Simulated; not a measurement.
# Au: structure types compared, part 4 of 4

2 trial structures of Au are relaxed, then compared.

DFT PBE, scalar-relativistic, plane waves, PAW. Earlier steps stand in the parts before.

### Step 8. The relaxation (candidate B)

The input, input.yaml:

```yaml
crystal:
  lattice:
    - [0.0, 2.078734405, 2.078734405]
    - [2.078734405, 0.0, 2.078734405]
    - [2.078734405, 2.078734405, 0.0]
  atoms:
    - { symbol: Au, position: [0.0, 0.0, 0.0] }
basis:
  ecutwfc: 420
kpoints:
  mp_grid: { grid: [22, 22, 22] }
hamiltonian:
  xc: pbe
scf:
  occupations: { method: gaussian, width: 0.1 }
output:
  forces: true
  stress: true
  eigenvalues: true
relax:
  adjacent_minimum: "off"
  f_tol: 0.01
  max_steps: 80
  cell: { stress_tol: 0.05 }
```

The log of the run:

```text
Warning: RAYON_NUM_THREADS=1 ignored (pool sized by the plan → 1); use --threads N
Engine: dft, x86_64-unknown-linux-gnu
Pseudopotentials: kind: paw
Pseudopotential: Au, paw, valence charge 19, recommended cutoff 420 eV (normal), Au.paw
Functional definition: PBE
  parameter kappa = 0.804
  parameter beta = 0.06672455060314922
  exchange = pbe_x(kappa = kappa, mu = beta*pi^2/3)
  correlation = pbe_c(beta = beta)
Crystal: 1 atoms, lattice volume = 17.965 Å³
Basis set: ecut = 420 eV, 339 PW (Γ), exchange–correlation on 40×40×40 points (8 copies of the dense FFT grid, shifted against one another)
Bands: 14, of which v1, the nominal top of the filled ones, is band 10 counted from 1 (9 counted from 0)
Symmetry: 48 space group operations
Space group: Fm-3m (ITA 225), of the structure as read, at distance tolerance 2.6e-5 Å
k-points: 328 of 10648
Non-local potential: Au, projectors of the file, l = 0: 3, l = 1: 2, l = 2: 2, l = 3: 1
PAW form: soft (Blöchl's): semilocal exchange-correlation on the pseudo side does not see the compensation charge
PAW one-centre angular grid: Au, 590 points (default); XC on 64 Gauss nodes
Initial density: superposition of atomic densities (neutral atoms: chi_scale 0, normalization atom), corrected by the library's trained network
Initial wavefunctions: pseudopotential atomic-orbital guess
Functional: x = pbe(κ = 0.804, μ = 0.2195149727645171), c = pbe(β = 0.06672455060314922)
SCF iter   1: F=—  HF=-13149.328812 eV  |F-HF|=—  |Δ(HF+E_count)|=         —  Δρ=1.45e-3  dr2=6.26e-5  ethr=1.77e-3  ⟨swp⟩=4.7  Hψ=23129  notcnv=0
preconditioner: auto → none  [metal: Δε(μ)=0.088 eV  Ē_g=15.503 eV  σ=0.100 eV  W_gap=0.47  n_scr=8 (ndim 8)  ℏωp=29.1 eV  f_vac=0.000  D(μ)=0.25/eV (n_scr^D=0)  sad-step TF]
SCF iter   2: F=—  HF=-13149.329200 eV  |F-HF|=—  |Δ(HF+E_count)|=   3.89e-4  Δρ=8.21e-4  dr2=2.32e-5  ethr=3.29e-7  ⟨swp⟩=2.2  Hψ=10326  notcnv=0
SCF iter   3: F=—  HF=-13149.329284 eV  |F-HF|=—  |Δ(HF+E_count)|=   8.41e-5  Δρ=6.18e-5  dr2=5.38e-7  ethr=1.22e-7  ⟨swp⟩=2.0  Hψ=6287  notcnv=0
SCF iter   4: F=—  HF=-13149.329284 eV  |F-HF|=—  |Δ(HF+E_count)|=   1.20e-8  Δρ=3.89e-5  dr2=1.88e-7  ethr=2.83e-9  ⟨swp⟩=2.6  Hψ=7121  notcnv=0
iter 5 did not close the SCF: its close was put off for the readings that it lacked (scf_convergence_deferred on its scf_iter line)
SCF iter   5: F=-13149.329284 eV  HF=-13149.329284 eV  |F-HF|=8.33e-9  |Δ(HF+E_count)|=   3.09e-8  Δρ=1.15e-5  dr2=1.62e-8  ethr=9.91e-10  ⟨swp⟩=2.6  Hψ=6551  notcnv=0
SCF iter   6: F=-13149.329284 eV  HF=-13149.329284 eV  |F-HF|=5.68e-10  |Δ(HF+E_count)|=  7.91e-10  Δρ=2.73e-6  dr2=1.04e-9  ethr=8.51e-11  ⟨swp⟩=2.4  Hψ=15488  notcnv=0
SCF 1 converged in 6 iterations: F = -13149.329284 eV  dr2 = 1.04e-9
relax step   1: F+E_penalty+E_count = -13149.32928438 eV  Δ(F+E_penalty+E_count) = +0.000e0 eV  max|allowed force component| = 0.000e0 eV/Å  Δτ_max = 0.0000 Å  P = +0.101 GPa  Ω = 17.965 Å³  (6 SCF iters, dr2 threshold 1.00e-7 eV, accepted)
Crystal: 1 atoms, lattice volume = 18.000 Å³
Initial density: handed on by an earlier stage of this run
Initial wavefunctions: those handed on with the density
iter 1 solved again at ethr=1.05e-8 eV; its pass at ethr=3.10e-3 eV (dr2=2.00e-6 eV) is discarded
SCF iter   1: F=—  HF=-13149.329267 eV  |F-HF|=—  |Δ(HF+E_count)|=         —  Δρ=1.31e-4  dr2=3.39e-6  ethr=1.05e-8  ⟨swp⟩=2.0  Hψ=29980  notcnv=0
preconditioner: auto → none  [metal: Δε(μ)=0.088 eV  Ē_g=15.483 eV  σ=0.100 eV  W_gap=0.47  n_scr=8 (ndim 8)  ℏωp=29.0 eV  f_vac=0.000  D(μ)=0.25/eV (n_scr^D=0)]
SCF iter   2: F=—  HF=-13149.329266 eV  |F-HF|=—  |Δ(HF+E_count)|=   9.95e-7  Δρ=5.95e-5  dr2=2.83e-7  ethr=1.05e-8  ⟨swp⟩=2.0  Hψ=6397  notcnv=0
SCF iter   3: F=—  HF=-13149.329265 eV  |F-HF|=—  |Δ(HF+E_count)|=   7.85e-8  Δρ=2.33e-5  dr2=4.76e-8  ethr=1.34e-10  ⟨swp⟩=4.9  Hψ=18414  notcnv=0
SCF iter   4: F=-13149.329265 eV  HF=-13149.329265 eV  |F-HF|=1.69e-10  |Δ(HF+E_count)|=   2.92e-9  Δρ=4.87e-6  dr2=1.79e-9  ethr=1.34e-10  ⟨swp⟩=3.3  Hψ=13916  notcnv=0
SCF 2 converged in 4 iterations: F = -13149.329265 eV  dr2 = 1.79e-9
relax step   2: F+E_penalty+E_count = -13149.32926549 eV  Δ(F+E_penalty+E_count) = +1.888e-5 eV  max|allowed force component| = 0.000e0 eV/Å  Δτ_max = 0.0000 Å  P = -0.168 GPa  Ω = 18.000 Å³  energy of the carried Pulay correction = -1.153e-5 eV  (4 SCF iters, dr2 threshold 2.55e-8 eV, rejected (line search))
Crystal: 1 atoms, lattice volume = 17.978 Å³
iter 1 solved again at ethr=4.06e-9 eV; its pass at ethr=3.10e-3 eV (dr2=7.72e-7 eV) is discarded
SCF iter   1: F=—  HF=-13149.329285 eV  |F-HF|=—  |Δ(HF+E_count)|=         —  Δρ=8.08e-5  dr2=1.31e-6  ethr=4.06e-9  ⟨swp⟩=2.0  Hψ=29975  notcnv=0
preconditioner: auto → none  [metal: Δε(μ)=0.088 eV  Ē_g=15.494 eV  σ=0.100 eV  W_gap=0.47  n_scr=8 (ndim 8)  ℏωp=29.0 eV  f_vac=0.000  D(μ)=0.25/eV (n_scr^D=0)]
SCF iter   2: F=—  HF=-13149.329284 eV  |F-HF|=—  |Δ(HF+E_count)|=   4.98e-7  Δρ=3.55e-5  dr2=1.04e-7  ethr=4.06e-9  ⟨swp⟩=2.0  Hψ=6428  notcnv=0
SCF iter   3: F=—  HF=-13149.329284 eV  |F-HF|=—  |Δ(HF+E_count)|=   3.15e-8  Δρ=1.37e-5  dr2=1.61e-8  ethr=5.50e-10  ⟨swp⟩=2.8  Hψ=7646  notcnv=0
SCF iter   4: F=—  HF=-13149.329284 eV  |F-HF|=—  |Δ(HF+E_count)|=   1.62e-9  Δρ=2.32e-6  dr2=3.95e-10  ethr=8.50e-11  ⟨swp⟩=1.2  Hψ=4705  notcnv=0
SCF iter   5: F=-13149.329284 eV  HF=-13149.329284 eV  |F-HF|=3.64e-12  |Δ(HF+E_count)|=  9.46e-11  Δρ=2.04e-7  dr2=2.33e-12  ethr=1.00e-12  ⟨swp⟩=3.1  Hψ=19769  notcnv=0
SCF 3 converged in 5 iterations: F = -13149.329284 eV  dr2 = 2.33e-12
relax step   3: F+E_penalty+E_count = -13149.32928414 eV  Δ(F+E_penalty+E_count) = +2.304e-7 eV  max|allowed force component| = 0.000e0 eV/Å  Δτ_max = 0.0000 Å  P = -0.000 GPa  Ω = 17.978 Å³  energy of the carried Pulay correction = -4.326e-6 eV  (5 SCF iters, accepted)
Initial wavefunctions: pseudopotential atomic-orbital guess (no wavefunctions were taken with the density)
iter 1 solved again at ethr=4.46e-10 eV; its pass at ethr=3.10e-3 eV (dr2=8.48e-8 eV) is discarded
SCF iter   1: F=—  HF=-13149.329290 eV  |F-HF|=—  |Δ(HF+E_count)|=         —  Δρ=2.25e-6  dr2=1.47e-10  ethr=4.46e-10  ⟨swp⟩=4.1  Hψ=39191  notcnv=0
preconditioner: auto → none  [metal: Δε(μ)=0.088 eV  Ē_g=15.495 eV  σ=0.100 eV  W_gap=0.47  n_scr=8 (ndim 8)  ℏωp=29.0 eV  f_vac=0.000  D(μ)=0.25/eV (n_scr^D=0)]
SCF iter   2: F=—  HF=-13149.329289 eV  |F-HF|=—  |Δ(HF+E_count)|=   1.64e-7  Δρ=1.06e-6  dr2=3.18e-11  ethr=1.00e-12  ⟨swp⟩=2.4  Hψ=7335  notcnv=0
SCF iter   3: F=-13149.329289 eV  HF=-13149.329289 eV  |F-HF|=0.00e0  |Δ(HF+E_count)|=  2.55e-11  Δρ=2.43e-7  dr2=7.76e-12  ethr=1.00e-12  ⟨swp⟩=6.6  Hψ=21791  notcnv=0
SCF 4 converged in 3 iterations: F = -13149.329289 eV  dr2 = 7.76e-12
relax step   4: F+E_penalty+E_count = -13149.32928948 eV  Δ(F+E_penalty+E_count) = -5.334e-6 eV  max|allowed force component| = 0.000e0 eV/Å  Δτ_max = 0.0000 Å  P = -0.001 GPa  Ω = 17.978 Å³  stress off target by 5.12e-4 GPa  SCF on the basis re-selected at this cell (its energy is not comparable with the rows above)  (3 SCF iters)
basis re-selected at this cell: Δ(F+E_penalty+E_count) = -5.334e-6 eV, ΔP = -0.000 GPa vs the last step (what re-selecting the basis moved, of the pressure what is left beyond the Pulay correction that the steps carried, after the strain that the cell walked since its last selection, with what the two solves' SCF thresholds leave and, on support functions, any second-order correction that the steps lacked; it is no measure of the basis error at this ecutwfc). This SCF's stress stands 5.12e-4 GPa from its target on what of the cell is left free (relax.cell.stress_tol is 5.00e-2 GPa) and its largest allowed force component is 0.00e0 eV/Å (relax.f_tol is 1.00e-2 eV/Å): within both
SCF converged after 3 iterations
Free energy (F): -13149.329289 eV
Harris-Foulkes:  -13149.329289 eV  (|F-HF|=0.00e0)
Internal energy: -13149.328041 eV  (E = F + TS)
E sigma→0 (E₀):  -13149.328665 eV
Entropy (-TS):   -0.001248 eV (-1.248 meV/atom)
Fermi energy:    19.189234 eV
--- Per-component energies (eV) ---
  E_band       = -229.798395
  E_kinetic    = 604.117557
  E_local      = -1783.619791  (includes V_loc(G=0)·N_el)
  E_nonlocal   = 74.387148
  E_hartree    = 755.842880
  E_xc         = -227.658527
  E_vxc        = -274.754089  (∫ρ·V_xc dr)
  E_paw        = -9706.761217  (= ΣΔE_a)
  E_vpaw       = -361.616514  (= ΣTr[D̂ρ^β])
  E_aug_tail   = 0.001385  (compensation charges beyond the density's cutoff)
  E_ewald      = -2865.637475
  E_smearing   = -0.001248  (= −TS)
  E_closure    = -0.000000  (closes the sum)
  Σ components = -13149.329289   (vs F -13149.329289, Δ=0.00e0)
--- Forces (eV/Å), atoms counted from 1 ---
  atom   1  Au     0.00000000     0.00000000    -0.00000000
  max |Σ_I F_I| component: 2.96e-31 eV/Å
--- Stress (GPa, compression-positive) ---
       -0.000512      -0.000000       0.000000
        0.000000      -0.000512      -0.000000
       -0.000000      -0.000000      -0.000512
  P = ⅓ Tr σ = -0.0005 GPa (-0.005 kbar)
--- Band table (eV; the first three rows and the last of 328) ---
  k-point 0: bands = ["-86.0526", "-37.4199", "-37.4199", "-37.4199", "9.8866", "14.7910", "14.7910", "14.7910", "16.1742", "16.1742", "33.7345", "37.4297", "37.4297", "37.4297"]
  k-point 1: bands = ["-86.0524", "-37.4235", "-37.4204", "-37.4204", "9.9558", "14.7694", "14.8144", "14.8144", "16.1637", "16.1637", "33.8106", "36.9338", "37.5048", "37.5048"]
  k-point 2: bands = ["-86.0518", "-37.4340", "-37.4221", "-37.4221", "10.1598", "14.7112", "14.8787", "14.8787", "16.1389", "16.1389", "33.9973", "35.8202", "37.7198", "37.7198"]
  k-point 327: bands = ["-86.0407", "-37.5454", "-37.5313", "-37.4892", "13.6102", "14.1242", "14.6491", "16.0853", "17.5675", "23.6662", "24.7830", "25.8705", "28.3131", "40.7718"]
--- Relaxed structure (3 steps of the walk, 2 accepted, 1 SCFs on fresh bases) ---
  F+E_penalty+E_count = -13149.32928948 eV   max|allowed force component| = 0.000e0 eV/Å   (the final SCF, on the basis selected at the relaxed cell)
  cell:  # Å, volume = 17.9780 Å³
    - [-1.3375351586350922e-34, 2.079237205473431, 2.079237205473431]
    - [2.079237205473431, 6.369215041119489e-35, 2.079237205473431]
    - [2.079237205473431, 2.079237205473431, 1.3375351586350924e-34]
  atoms:
    - { symbol: Au, position: [0.0, 0.0, 0.0] }
```

Wall time 13 s (1 thread of an x86-64 CPU, shared host); peak memory 0.43 GiB.

Relaxation path:

```
step  energy from step 1 (eV/cell)  largest force component (eV/Å)  pressure (GPa)  volume (Å³)
   1                        0.0000                          0.0000            0.10        17.96
   2                        0.0000                          0.0000           -0.17        18.00
   3                        0.0000                          0.0000            0.00        17.98
   4                        0.0000                          0.0000            0.00        17.98
```

Step 1 is the start. Step 4 repeats the geometry before it on a plane-wave basis chosen anew for that cell, so its energy need not be comparable with the rows above.

Lengths and angles in the start's conventional setting:

|  | before | after | change |
| --- | --- | --- | --- |
| a (Å) | 4.157 | 4.158 | 0.0 % |
| b (Å) | 4.157 | 4.158 | 0.0 % |
| c (Å) | 4.157 | 4.158 | 0.0 % |
| volume (Å³/atom) | 17.96 | 17.98 | +0.1 % |
| shortest distance (Å) | 2.940 | 2.940 | 0.0 % |
| space group (0.01 Å) | Fm-3m | Fm-3m | same |

The run keeps the 48 symmetry operations of the start, so it could not have lowered the symmetry.

### Step 9. Ranking

What follows sums up all 4 parts. Changes of volume or cell count from the first structure of part 1.

| candidate | start | space group at the end | atoms | volume (Å³/atom) | energy above the lowest (meV/atom) | gap on the mesh (eV) |
| --- | --- | --- | --- | --- | --- | --- |
| A | indium (bct) type (I4/mmm, No. 139) | Fm-3m | 1 | 17.96 | 0.0 | 0.00 |
| B | alpha-mercury type (R-3m, No. 166) | Fm-3m | 1 | 17.98 | 0.1 | 0.00 |

What this shows: A and B end within 0.1 meV/atom of each other in the same space group, most likely the same structure. Other structures, not tried here, may lie lower. Candidate A, B ended in another space group than at the start: I4/mmm to Fm-3m, R-3m to Fm-3m. Spin-orbit coupling is left out for Au.
